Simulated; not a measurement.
# Cs: what a guessed cell relaxes into, part 3 of 4

The task: take a trial cell of Cs to zero force and stress, then test the end with a random kick.

DFT PBE, scalar-relativistic, plane waves, PAW. Earlier steps stand in the parts before.

## 6. Kicked and relaxed without symmetry

Atoms are moved at random (σ = 0.15 Å a coordinate) and the cell is strained at random (σ = 1.5 % a component).

Contents of input.yaml:

```yaml
crystal:
  lattice:
    - [0.0776388347, 0.0005715424, 5.0299210632]
    - [10.007251764, 0.0674601662, 0.1556933804]
    - [0.0674601662, 10.114199209, 0.0011461451]
  atoms:
    - { symbol: Cs, position: [-0.0326663473, 0.2377346631, 0.2528205197] }
    - { symbol: Cs, position: [0.0129988638, 0.252286692, 0.743970677] }
    - { symbol: Cs, position: [0.0068919786, 0.7545192931, 0.2643804052] }
    - { symbol: Cs, position: [0.0127755049, 0.7554593518, 0.7388283981] }
basis:
  ecutwfc: 420
kpoints:
  mp_grid: { grid: [4, 2, 2] }
hamiltonian:
  xc: pbe
scf:
  occupations: { method: gaussian, width: 0.2 }
  lower_state_search: "off"
output:
  forces: true
  stress: true
  eigenvalues: true
relax:
  adjacent_minimum: "off"
  f_tol: 0.025
  max_steps: 60
  cell: { stress_tol: 0.25 }
```

On the command line:

```console
dft run input.yaml --threads 1 --pin off --max-ram 2048MiB --backend cpu --events-out ev --progress --plain --runs-dir out
```

The log of the run:

```text
Warning: RAYON_NUM_THREADS=1 ignored (pool sized by the plan → 1); use --threads N
Engine: dft, x86_64-unknown-linux-gnu
Pseudopotentials: kind: paw
Pseudopotential: Cs, paw, valence charge 9, recommended cutoff 420 eV (normal), Cs.paw
Functional definition: PBE
  parameter kappa = 0.804
  parameter beta = 0.06672455060314922
  exchange = pbe_x(kappa = kappa, mu = beta*pi^2/3)
  correlation = pbe_c(beta = beta)
Crystal: 4 atoms, lattice volume = 508.960 Å³
Basis set: ecut = 420 eV, 9953 PW (Γ), exchange–correlation on 72×144×144 points (8 copies of the dense FFT grid, shifted against one another)
Bands: 22, of which v1, the nominal top of the filled ones, is band 18 counted from 1 (17 counted from 0)
Symmetry: 1 space group operations
Space group: P1 (ITA 1), of the structure as read, at distance tolerance 8.0e-5 Å
k-points: 12 of 16 (time reversal used)
Non-local potential: Cs, projectors of the file, l = 0: 3, l = 1: 2, l = 2: 2, l = 3: 2
PAW form: soft (Blöchl's): semilocal exchange-correlation on the pseudo side does not see the compensation charge
PAW one-centre angular grid: Cs, 194 points (default); XC on 64 Gauss nodes
Initial density: superposition of atomic densities (neutral atoms: chi_scale 0, normalization atom), corrected by the library's trained network
Initial wavefunctions: pseudopotential atomic-orbital guess
Functional: x = pbe(κ = 0.804, μ = 0.2195149727645171), c = pbe(β = 0.06672455060314922)
SCF iter   1: F=—  HF=-22682.742891 eV  |F-HF|=—  |Δ(HF+E_count)|=         —  Δρ=3.85e-4  dr2=1.23e-3  ethr=1.77e-3  ⟨swp⟩=8.4  Hψ=2995  notcnv=0
automatic band count: the SCF goes on with 26 bands, as 22 were too few: the levels above may hold too much charge
preconditioner: auto → Resta (q_TF=auto, 1.755 Å⁻¹)  ε∞=4.9  [insulator: Δε(μ)=0.464 eV  Ē_g=1.661 eV  σ=0.200 eV  W_gap=0.83  n_scr=40 (ndim 8)  ℏωp=3.3 eV  f_vac=0.000  D(μ)=3.53/eV (n_scr^D=8)  ε∞_Penn≈4.9]
SCF iter   2: F=—  HF=-22682.745213 eV  |F-HF|=—  |Δ(HF+E_count)|=   2.32e-3  Δρ=2.40e-4  dr2=6.65e-4  ethr=3.41e-6  ⟨swp⟩=2.9  Hψ=670  notcnv=0
SCF iter   3: F=—  HF=-22682.746287 eV  |F-HF|=—  |Δ(HF+E_count)|=   1.07e-3  Δρ=7.50e-5  dr2=9.10e-5  ethr=1.85e-6  ⟨swp⟩=2.8  Hψ=542  notcnv=0
SCF iter   4: F=—  HF=-22682.746422 eV  |F-HF|=—  |Δ(HF+E_count)|=   1.35e-4  Δρ=3.02e-5  dr2=1.33e-5  ethr=2.53e-7  ⟨swp⟩=2.9  Hψ=556  notcnv=0
SCF iter   5: F=—  HF=-22682.746429 eV  |F-HF|=—  |Δ(HF+E_count)|=   7.30e-6  Δρ=7.63e-6  dr2=9.24e-7  ethr=3.68e-8  ⟨swp⟩=2.9  Hψ=561  notcnv=0
SCF iter   6: F=—  HF=-22682.746430 eV  |F-HF|=—  |Δ(HF+E_count)|=   5.36e-7  Δρ=3.20e-6  dr2=1.30e-7  ethr=2.57e-9  ⟨swp⟩=2.9  Hψ=553  notcnv=0
SCF iter   7: F=-22682.746430 eV  HF=-22682.746430 eV  |F-HF|=1.70e-9  |Δ(HF+E_count)|=   7.81e-8  Δρ=6.40e-7  dr2=4.36e-9  ethr=2.78e-10  ⟨swp⟩=10.4  Hψ=1565  notcnv=0
SCF 1 converged in 7 iterations: F = -22682.746430 eV  dr2 = 4.36e-9
relax step   1: F+E_penalty+E_count = -22682.74642967 eV  Δ(F+E_penalty+E_count) = +0.000e0 eV  max|allowed force component| = 8.225e-2 eV/Å  Δτ_max = 0.0000 Å  P = +0.002 GPa  Ω = 508.960 Å³  (7 SCF iters, dr2 threshold 1.00e-7 eV, accepted)
Crystal: 4 atoms, lattice volume = 508.634 Å³
Basis set: ecut = 420 eV, 9947 PW (Γ), exchange–correlation on 72×144×144 points (8 copies of the dense FFT grid, shifted against one another)
Bands: 26, of which v1, the nominal top of the filled ones, is band 18 counted from 1 (17 counted from 0)
Initial density: handed on by an earlier stage of this run
Initial wavefunctions: those handed on with the density
iter 1 solved again at ethr=1.72e-7 eV; its pass at ethr=3.10e-3 eV (dr2=6.18e-5 eV) is discarded
SCF iter   1: F=—  HF=-22682.751412 eV  |F-HF|=—  |Δ(HF+E_count)|=         —  Δρ=4.77e-5  dr2=4.51e-5  ethr=1.72e-7  ⟨swp⟩=5.6  Hψ=1969  notcnv=0
preconditioner: auto → Resta (q_TF=auto, 1.755 Å⁻¹)  ε∞=4.9  [insulator: Δε(μ)=0.469 eV  Ē_g=1.663 eV  σ=0.200 eV  W_gap=0.83  n_scr=40 (ndim 8)  ℏωp=3.3 eV  f_vac=0.000  D(μ)=3.50/eV (n_scr^D=8)  ε∞_Penn≈4.9]
SCF iter   2: F=—  HF=-22682.751410 eV  |F-HF|=—  |Δ(HF+E_count)|=   2.07e-6  Δρ=2.44e-5  dr2=1.42e-5  ethr=1.25e-7  ⟨swp⟩=2.1  Hψ=465  notcnv=0
SCF iter   3: F=—  HF=-22682.751412 eV  |F-HF|=—  |Δ(HF+E_count)|=   1.83e-6  Δρ=6.70e-6  dr2=7.78e-7  ethr=3.95e-8  ⟨swp⟩=2.7  Hψ=495  notcnv=0
SCF iter   4: F=-22682.751412 eV  HF=-22682.751412 eV  |F-HF|=1.97e-8  |Δ(HF+E_count)|=   4.48e-7  Δρ=1.55e-6  dr2=3.69e-8  ethr=1.11e-9  ⟨swp⟩=7.4  Hψ=1526  notcnv=0
SCF 2 converged in 4 iterations: F = -22682.751412 eV  dr2 = 3.69e-8
relax step   2: F+E_penalty+E_count = -22682.75141217 eV  Δ(F+E_penalty+E_count) = -4.982e-3 eV  max|allowed force component| = 7.249e-2 eV/Å  Δτ_max = 0.0291 Å  P = +0.001 GPa  Ω = 508.634 Å³  energy of the carried Pulay correction = +1.888e-7 eV  (4 SCF iters, dr2 threshold 4.00e-7 eV, accepted)
Crystal: 4 atoms, lattice volume = 506.505 Å³
Basis set: ecut = 420 eV, 9919 PW (Γ), exchange–correlation on 72×144×144 points (8 copies of the dense FFT grid, shifted against one another)
iter 1 solved again at ethr=4.96e-6 eV; its pass at ethr=3.10e-3 eV (dr2=1.79e-3 eV) is discarded
SCF iter   1: F=—  HF=-22682.774606 eV  |F-HF|=—  |Δ(HF+E_count)|=         —  Δρ=3.07e-4  dr2=1.74e-3  ethr=4.96e-6  ⟨swp⟩=5.0  Hψ=2287  notcnv=0
preconditioner: auto → Resta (q_TF=auto, 1.756 Å⁻¹)  ε∞=4.9  [insulator: Δε(μ)=0.473 eV  Ē_g=1.666 eV  σ=0.200 eV  W_gap=0.82  n_scr=40 (ndim 8)  ℏωp=3.3 eV  f_vac=0.000  D(μ)=3.46/eV (n_scr^D=8)  ε∞_Penn≈4.9]
SCF iter   2: F=—  HF=-22682.774482 eV  |F-HF|=—  |Δ(HF+E_count)|=   1.23e-4  Δρ=1.58e-4  dr2=5.71e-4  ethr=4.84e-6  ⟨swp⟩=1.5  Hψ=372  notcnv=0
SCF iter   3: F=—  HF=-22682.774560 eV  |F-HF|=—  |Δ(HF+E_count)|=   7.78e-5  Δρ=4.88e-5  dr2=2.76e-5  ethr=1.59e-6  ⟨swp⟩=2.2  Hψ=466  notcnv=0
SCF iter   4: F=—  HF=-22682.774655 eV  |F-HF|=—  |Δ(HF+E_count)|=   9.45e-5  Δρ=1.70e-5  dr2=3.54e-6  ethr=7.68e-8  ⟨swp⟩=2.0  Hψ=504  notcnv=0
SCF iter   5: F=-22682.774655 eV  HF=-22682.774655 eV  |F-HF|=7.33e-9  |Δ(HF+E_count)|=   6.16e-8  Δρ=4.96e-6  dr2=2.84e-7  ethr=9.12e-10  ⟨swp⟩=7.7  Hψ=1982  notcnv=0
SCF 3 converged in 5 iterations: F = -22682.774655 eV  dr2 = 2.84e-7
relax step   3: F+E_penalty+E_count = -22682.77465480 eV  Δ(F+E_penalty+E_count) = -2.324e-2 eV  max|allowed force component| = 4.485e-2 eV/Å  Δτ_max = 0.1961 Å  P = -0.003 GPa  Ω = 506.505 Å³  energy of the carried Pulay correction = +1.423e-6 eV  (5 SCF iters, dr2 threshold 3.28e-7 eV, accepted)
[... from here on, the SCF cycles and remarks between the steps are left out ...]
relax step   4: F+E_penalty+E_count = -22682.79208067 eV  Δ(F+E_penalty+E_count) = -1.743e-2 eV  max|allowed force component| = 6.396e-2 eV/Å  Δτ_max = 0.1956 Å  P = -0.004 GPa  Ω = 504.805 Å³  energy of the carried Pulay correction = +2.412e-6 eV  (6 SCF iters, dr2 threshold 1.26e-7 eV, accepted)
relax step   5: F+E_penalty+E_count = -22682.81409357 eV  Δ(F+E_penalty+E_count) = -2.201e-2 eV  max|allowed force component| = 7.638e-2 eV/Å  Δτ_max = 0.1998 Å  P = -0.006 GPa  Ω = 503.116 Å³  energy of the carried Pulay correction = +3.398e-6 eV  (5 SCF iters, dr2 threshold 2.56e-7 eV, accepted)
relax step   6: F+E_penalty+E_count = -22682.83958863 eV  Δ(F+E_penalty+E_count) = -2.550e-2 eV  max|allowed force component| = 7.932e-2 eV/Å  Δτ_max = 0.1959 Å  P = -0.010 GPa  Ω = 501.431 Å³  energy of the carried Pulay correction = +4.385e-6 eV  (5 SCF iters, dr2 threshold 3.65e-7 eV, accepted)
relax step   7: F+E_penalty+E_count = -22682.86682182 eV  Δ(F+E_penalty+E_count) = -2.723e-2 eV  max|allowed force component| = 7.235e-2 eV/Å  Δτ_max = 0.1945 Å  P = -0.014 GPa  Ω = 499.571 Å³  energy of the carried Pulay correction = +5.478e-6 eV  (5 SCF iters, dr2 threshold 3.93e-7 eV, accepted)
relax step   8: F+E_penalty+E_count = -22682.90062214 eV  Δ(F+E_penalty+E_count) = -3.380e-2 eV  max|allowed force component| = 5.707e-2 eV/Å  Δτ_max = 0.1947 Å  P = -0.022 GPa  Ω = 497.471 Å³  energy of the carried Pulay correction = +6.718e-6 eV  (5 SCF iters, dr2 threshold 3.27e-7 eV, accepted)
relax step   9: F+E_penalty+E_count = -22682.93646329 eV  Δ(F+E_penalty+E_count) = -3.584e-2 eV  max|allowed force component| = 3.810e-2 eV/Å  Δτ_max = 0.1942 Å  P = -0.027 GPa  Ω = 494.381 Å³  energy of the carried Pulay correction = +8.550e-6 eV  (6 SCF iters, dr2 threshold 2.04e-7 eV, accepted)
relax step  10: F+E_penalty+E_count = -22682.97963827 eV  Δ(F+E_penalty+E_count) = -4.317e-2 eV  max|allowed force component| = 5.927e-2 eV/Å  Δτ_max = 0.1996 Å  P = -0.028 GPa  Ω = 489.779 Å³  energy of the carried Pulay correction = +1.130e-5 eV  (7 SCF iters, dr2 threshold 9.07e-8 eV, accepted)
relax step  11: F+E_penalty+E_count = -22683.01577039 eV  Δ(F+E_penalty+E_count) = -3.613e-2 eV  max|allowed force component| = 7.205e-2 eV/Å  Δτ_max = 0.1955 Å  P = -0.028 GPa  Ω = 485.797 Å³  energy of the carried Pulay correction = +1.370e-5 eV  (6 SCF iters, dr2 threshold 2.20e-7 eV, accepted)
relax step  12: F+E_penalty+E_count = -22683.04928962 eV  Δ(F+E_penalty+E_count) = -3.352e-2 eV  max|allowed force component| = 7.466e-2 eV/Å  Δτ_max = 0.1927 Å  P = -0.026 GPa  Ω = 482.151 Å³  energy of the carried Pulay correction = +1.592e-5 eV  (6 SCF iters, dr2 threshold 3.24e-7 eV, accepted)
relax step  13: F+E_penalty+E_count = -22683.08071809 eV  Δ(F+E_penalty+E_count) = -3.143e-2 eV  max|allowed force component| = 6.822e-2 eV/Å  Δτ_max = 0.1943 Å  P = -0.024 GPa  Ω = 478.601 Å³  energy of the carried Pulay correction = +1.809e-5 eV  (6 SCF iters, dr2 threshold 3.48e-7 eV, accepted)
relax step  14: F+E_penalty+E_count = -22683.10987482 eV  Δ(F+E_penalty+E_count) = -2.916e-2 eV  max|allowed force component| = 5.379e-2 eV/Å  Δτ_max = 0.1959 Å  P = -0.019 GPa  Ω = 474.752 Å³  energy of the carried Pulay correction = +2.046e-5 eV  (6 SCF iters, dr2 threshold 2.91e-7 eV, accepted)
relax step  15: F+E_penalty+E_count = -22683.13543109 eV  Δ(F+E_penalty+E_count) = -2.556e-2 eV  max|allowed force component| = 3.318e-2 eV/Å  Δτ_max = 0.1978 Å  P = -0.009 GPa  Ω = 470.420 Å³  energy of the carried Pulay correction = +2.316e-5 eV  (6 SCF iters, dr2 threshold 1.81e-7 eV, accepted)
relax step  16: F+E_penalty+E_count = -22683.15414359 eV  Δ(F+E_penalty+E_count) = -1.871e-2 eV  max|allowed force component| = 2.312e-2 eV/Å  Δτ_max = 0.1950 Å  P = +0.005 GPa  Ω = 465.999 Å³  energy of the carried Pulay correction = +2.593e-5 eV  (6 SCF iters, dr2 threshold 6.88e-8 eV, accepted)
relax step  17: F+E_penalty+E_count = -22683.16186284 eV  Δ(F+E_penalty+E_count) = -7.719e-3 eV  max|allowed force component| = 9.068e-3 eV/Å  Δτ_max = 0.1944 Å  P = +0.018 GPa  Ω = 463.026 Å³  energy of the carried Pulay correction = +2.781e-5 eV  (8 SCF iters, accepted)
relax step  18: F+E_penalty+E_count = -22683.16339564 eV  Δ(F+E_penalty+E_count) = -1.533e-3 eV  max|allowed force component| = 7.570e-3 eV/Å  Δτ_max = 0.0619 Å  P = +0.008 GPa  Ω = 465.186 Å³  energy of the carried Pulay correction = +2.644e-5 eV  (7 SCF iters, accepted)
relax step  19: F+E_penalty+E_count = -22683.16463105 eV  Δ(F+E_penalty+E_count) = -1.235e-3 eV  max|allowed force component| = 5.339e-3 eV/Å  Δτ_max = 0.0798 Å  P = -0.004 GPa  Ω = 468.048 Å³  energy of the carried Pulay correction = +2.464e-5 eV  (7 SCF iters, accepted)
Basis set: ecut = 420 eV, 9157 PW (Γ), exchange–correlation on 80×128×128 points (8 copies of the dense FFT grid, shifted against one another)
Initial wavefunctions: pseudopotential atomic-orbital guess (no wavefunctions were taken with the density)
iter 1 solved again at ethr=4.92e-8 eV; its pass at ethr=3.10e-3 eV (dr2=1.77e-5 eV) is discarded
SCF iter   1: F=—  HF=-22683.164657 eV  |F-HF|=—  |Δ(HF+E_count)|=         —  Δρ=2.55e-5  dr2=3.05e-7  ethr=4.92e-8  ⟨swp⟩=7.2  Hψ=2879  notcnv=0
SCF iter   2: F=—  HF=-22683.164725 eV  |F-HF|=—  |Δ(HF+E_count)|=   6.76e-5  Δρ=1.33e-5  dr2=8.42e-8  ethr=8.48e-10  ⟨swp⟩=2.1  Hψ=481  notcnv=0
SCF iter   3: F=-22683.164726 eV  HF=-22683.164726 eV  |F-HF|=4.58e-10  |Δ(HF+E_count)|=   8.43e-7  Δρ=3.17e-7  dr2=5.44e-10  ethr=2.78e-12  ⟨swp⟩=5.5  Hψ=1495  notcnv=0
SCF 20 converged in 3 iterations: F = -22683.164726 eV  dr2 = 5.44e-10
relax step  20: F+E_penalty+E_count = -22683.16472554 eV  Δ(F+E_penalty+E_count) = -9.449e-5 eV  max|allowed force component| = 5.338e-3 eV/Å  Δτ_max = 0.0000 Å  P = -0.003 GPa  Ω = 468.048 Å³  stress off target by 3.06e-2 GPa  SCF on the basis re-selected at this cell (its energy is not comparable with the rows above)  (3 SCF iters)
basis re-selected at this cell: Δ(F+E_penalty+E_count) = -9.449e-5 eV, ΔP = +0.001 GPa vs the last step (what re-selecting the basis moved, of the pressure what is left beyond the Pulay correction that the steps carried, after the strain that the cell walked since its last selection, with what the two solves' SCF thresholds leave and, on support functions, any second-order correction that the steps lacked; it is no measure of the basis error at this ecutwfc). The dense FFT grid was sized anew with the basis: this SCF ran on 40×64×64 points, the steps before it on 36×72×72, so part of this shift can come from that change (see relax.cell in the input reference). This SCF's stress stands 3.06e-2 GPa from its target on what of the cell is left free (relax.cell.stress_tol is 2.50e-1 GPa) and its largest allowed force component is 5.34e-3 eV/Å (relax.f_tol is 2.50e-2 eV/Å): within both
SCF converged after 3 iterations
Free energy (F): -22683.164726 eV
Harris-Foulkes:  -22683.164726 eV  (|F-HF|=4.58e-10)
Internal energy: -22683.087413 eV  (E = F + TS)
E sigma→0 (E₀):  -22683.126069 eV
Entropy (-TS):   -0.077313 eV (-19.328 meV/atom)
Fermi energy:    2.159464 eV
--- Per-component energies (eV) ---
  E_band       = -371.440326
  E_kinetic    = 562.775478
  E_local      = -1587.989083  (includes V_loc(G=0)·N_el)
  E_nonlocal   = 120.885355
  E_hartree    = 557.092695
  E_xc         = -691.387254
  E_vxc        = -498.006093  (∫ρ·V_xc dr)
  E_paw        = -20267.041770  (= ΣΔE_a)
  E_vpaw       = -83.291671  (= ΣTr[D̂ρ^β])
  E_aug_tail   = -0.000005  (compensation charges beyond the density's cutoff)
  E_ewald      = -1377.422829
  E_smearing   = -0.077313  (= −TS)
  E_closure    = 0.000000  (closes the sum)
  Σ components = -22683.164726   (vs F -22683.164726, Δ=0.00e0)
--- Forces (eV/Å), atoms counted from 1 ---
  atom   1  Cs     0.00252910     0.00069217    -0.00510982
  atom   2  Cs    -0.00233000     0.00098587    -0.00049871
  atom   3  Cs    -0.00138590    -0.00271895     0.00027007
  atom   4  Cs     0.00118682     0.00104090     0.00533850
  max |Σ_I F_I| component: 4.28e-8 eV/Å
--- Stress (GPa, compression-positive) ---
       -0.028978      -0.000934       0.009332
       -0.000934      -0.005694       0.001985
        0.009332       0.001985       0.026251
  P = ⅓ Tr σ = -0.0028 GPa (-0.028 kbar)
--- Band table (eV; the first three rows and the last of 12) ---
  k-point 0: bands = ["-21.7025", "-21.6971", "-21.6967", "-21.6947", "-8.5773", "-8.5704", "-8.5498", "-8.5219", "-8.5038", "-8.4776", "-8.4743", "-8.4728", "-8.4665", "-8.4544", "-8.4505", "-8.4503", "0.4944", "2.1244", "2.1563", "2.5253", "2.8928", "2.9294", "3.1196", "3.8324", "4.1968", "4.4054"]
  k-point 1: bands = ["-21.6998", "-21.6998", "-21.6957", "-21.6957", "-8.5747", "-8.5746", "-8.5152", "-8.5146", "-8.4893", "-8.4891", "-8.4849", "-8.4847", "-8.4635", "-8.4635", "-8.4587", "-8.4585", "1.0939", "1.0955", "2.3546", "2.3564", "3.0669", "3.0702", "3.7732", "3.7774", "3.8349", "3.8354"]
  k-point 2: bands = ["-21.7000", "-21.6996", "-21.6959", "-21.6955", "-8.5543", "-8.5542", "-8.5189", "-8.5179", "-8.5022", "-8.5014", "-8.4887", "-8.4883", "-8.4642", "-8.4637", "-8.4596", "-8.4590", "1.0468", "1.0487", "2.6821", "2.6843", "2.8794", "2.8801", "3.5977", "3.6056", "4.1064", "4.1135"]
  k-point 11: bands = ["-21.6964", "-21.6963", "-21.6959", "-21.6958", "-8.5761", "-8.5758", "-8.5742", "-8.5739", "-8.4861", "-8.4853", "-8.4849", "-8.4846", "-8.4823", "-8.4822", "-8.4812", "-8.4808", "2.3166", "2.3190", "2.3217", "2.3223", "3.0355", "3.0434", "3.0635", "3.0686", "3.8034", "3.8044"]
--- Relaxed structure (19 steps of the walk, 19 accepted, 1 SCFs on fresh bases) ---
  F+E_penalty+E_count = -22683.16472554 eV   max|allowed force component| = 5.338e-3 eV/Å   (the final SCF, on the basis selected at the relaxed cell)
  cell:  # Å, volume = 468.0481 Å³
    - [-0.01886258931023975, -0.005589432693206303, 5.5336221083388395]
    - [9.415479365271384, 0.002922885492475834, -0.011650268101976363]
    - [0.0060419581038277225, 8.983406530339115, -0.011345359672145783]
  atoms:
    - { symbol: Cs, position: [-0.24169930151580266, 0.16945885460515184, 0.24932015459106902] }
    - { symbol: Cs, position: [0.25156281012883014, 0.3304520841143877, 0.7494349174055441] }
    - { symbol: Cs, position: [0.24853460021612, 0.6702669231801316, 0.25101409798584734] }
    - { symbol: Cs, position: [-0.2583981088291473, 0.829822138100329, 0.7502308300175398] }
```

Wall time 2.1 min (1 thread of Intel Xeon 6975P-C (Granite Rapids), shared host); peak memory 0.62 GiB.

Relaxation path:

| step | E - E(step 1) (eV/cell) | largest force component (eV/Å) | pressure (GPa) | volume (Å³) |
| --- | --- | --- | --- | --- |
| 1 | 0.0000 | 0.0823 | 0.00 | 508.96 |
| 2 | -0.0050 | 0.0725 | 0.00 | 508.63 |
| 3 | -0.0282 | 0.0449 | 0.00 | 506.50 |
| 4 | -0.0457 | 0.0640 | 0.00 | 504.81 |
| 5 | -0.0677 | 0.0764 | -0.01 | 503.12 |
| 6 | -0.0932 | 0.0793 | -0.01 | 501.43 |
| 7 | -0.1204 | 0.0724 | -0.01 | 499.57 |
| 8 | -0.1542 | 0.0571 | -0.02 | 497.47 |
| 9 | -0.1900 | 0.0381 | -0.03 | 494.38 |
| 10 | -0.2332 | 0.0593 | -0.03 | 489.78 |
| 11 | -0.2693 | 0.0721 | -0.03 | 485.80 |
| 12 | -0.3029 | 0.0747 | -0.03 | 482.15 |
| 13 | -0.3343 | 0.0682 | -0.02 | 478.60 |
| 14 | -0.3634 | 0.0538 | -0.02 | 474.75 |
| 15 | -0.3890 | 0.0332 | -0.01 | 470.42 |
| 16 | -0.4077 | 0.0231 | 0.00 | 466.00 |
| 17 | -0.4154 | 0.0091 | 0.02 | 463.03 |
| 18 | -0.4170 | 0.0076 | 0.01 | 465.19 |
| 19 | -0.4182 | 0.0053 | 0.00 | 468.05 |
| 20 | -0.4183 | 0.0053 | 0.00 | 468.05 |

Step 1 is the start. Step 20 repeats the geometry before it on a plane-wave basis chosen anew for that cell, so its energy need not be comparable with the rows above.

|  | before | after | change |
| --- | --- | --- | --- |
| a (Å) | 5.031 | 5.534 | +10.0 % |
| b (Å) | 10.009 | 9.415 | -5.9 % |
| c (Å) | 10.114 | 8.983 | -11.2 % |
| α (°) | 89.23 | 89.94 | +0.8 % |
| β (°) | 89.98 | 90.13 | +0.2 % |
| γ (°) | 88.22 | 90.27 | +2.3 % |
| volume (Å³/atom) | 127.24 | 117.01 | -8.0 % |
| shortest distance (Å) | 4.799 | 5.417 | +12.9 % |
| space group (0.01 Å) | P1 | P1 | same |

Against the unmoved cell on the same mesh the energy changed by -100.3 meV/atom and the volume by -8.5 %. At a tolerance of 0.1 Å, which suits this loose relaxation, its space group is Pnma. The end is relaxed again on a finer mesh, to see whether the gain is real. In a metal a coarse mesh leaves noise of tens of meV/atom between unlike cells.

## 7. The kicked end on a coarse mesh

The end of the kicked run is made exact in the group found at a tolerance of 0.05 Å and reduced to its primitive cell.

Contents of input.yaml:

```yaml
crystal:
  lattice:
    - [5.5336570798, 0.0, 0.0]
    - [0.0, 8.9834157263, 0.0]
    - [-0.0437477125, 0.0, 9.4153853924]
  atoms:
    - { symbol: Cs, position: [0.9916505963, 0.75, 0.8301816417] }
    - { symbol: Cs, position: [0.4983884847, 0.25, 0.6691884122] }
    - { symbol: Cs, position: [0.5016115153, 0.75, 0.3308115878] }
    - { symbol: Cs, position: [0.0083494037, 0.25, 0.1698183583] }
basis:
  ecutwfc: 420
kpoints:
  mp_grid: { grid: [4, 2, 2] }
hamiltonian:
  xc: pbe
scf:
  occupations: { method: gaussian, width: 0.1 }
  lower_state_search: "off"
output:
  forces: true
  stress: true
  eigenvalues: true
```

On the command line:

```console
dft run input.yaml --threads 1 --pin off --max-ram 2048MiB --backend cpu --events-out ev --progress --plain --runs-dir out
```

The log of the run (excerpt; [...] marks lines left out):

```text
[...]
SCF converged after 6 iterations
Free energy (F): -22683.138475 eV
[...]
E sigma→0 (E₀):  -22683.130939 eV
Entropy (-TS):   -0.015073 eV (-3.768 meV/atom)
Fermi energy:    2.177808 eV
[...]
--- Forces (eV/Å), atoms counted from 1 ---
  atom   1  Cs     0.00510959     0.00000000     0.00232260
  atom   2  Cs     0.00123655     0.00000000     0.00162743
  atom   3  Cs    -0.00123655     0.00000000    -0.00162743
  atom   4  Cs    -0.00510959     0.00000000    -0.00232260
[...]
--- Stress (GPa, compression-positive) ---
        0.021560      -0.000000       0.007853
       -0.000000       0.002527       0.000000
        0.007853       0.000000      -0.016236
  P = ⅓ Tr σ = 0.0026 GPa (0.026 kbar)
--- Band table (eV; the first three rows and the last of 12) ---
[... band rows left out ...]
[...]
```

It took 5.2 s on 1 thread of Intel Xeon 6975P-C (Granite Rapids), shared host; peak memory 0.6 GiB.

From the probe: pressure 0.0 GPa, largest force 0.01 eV/Å, gap on this mesh none (metal). The relaxation goes to the converged mesh at once.

(Part 3 of 4 ends here.)
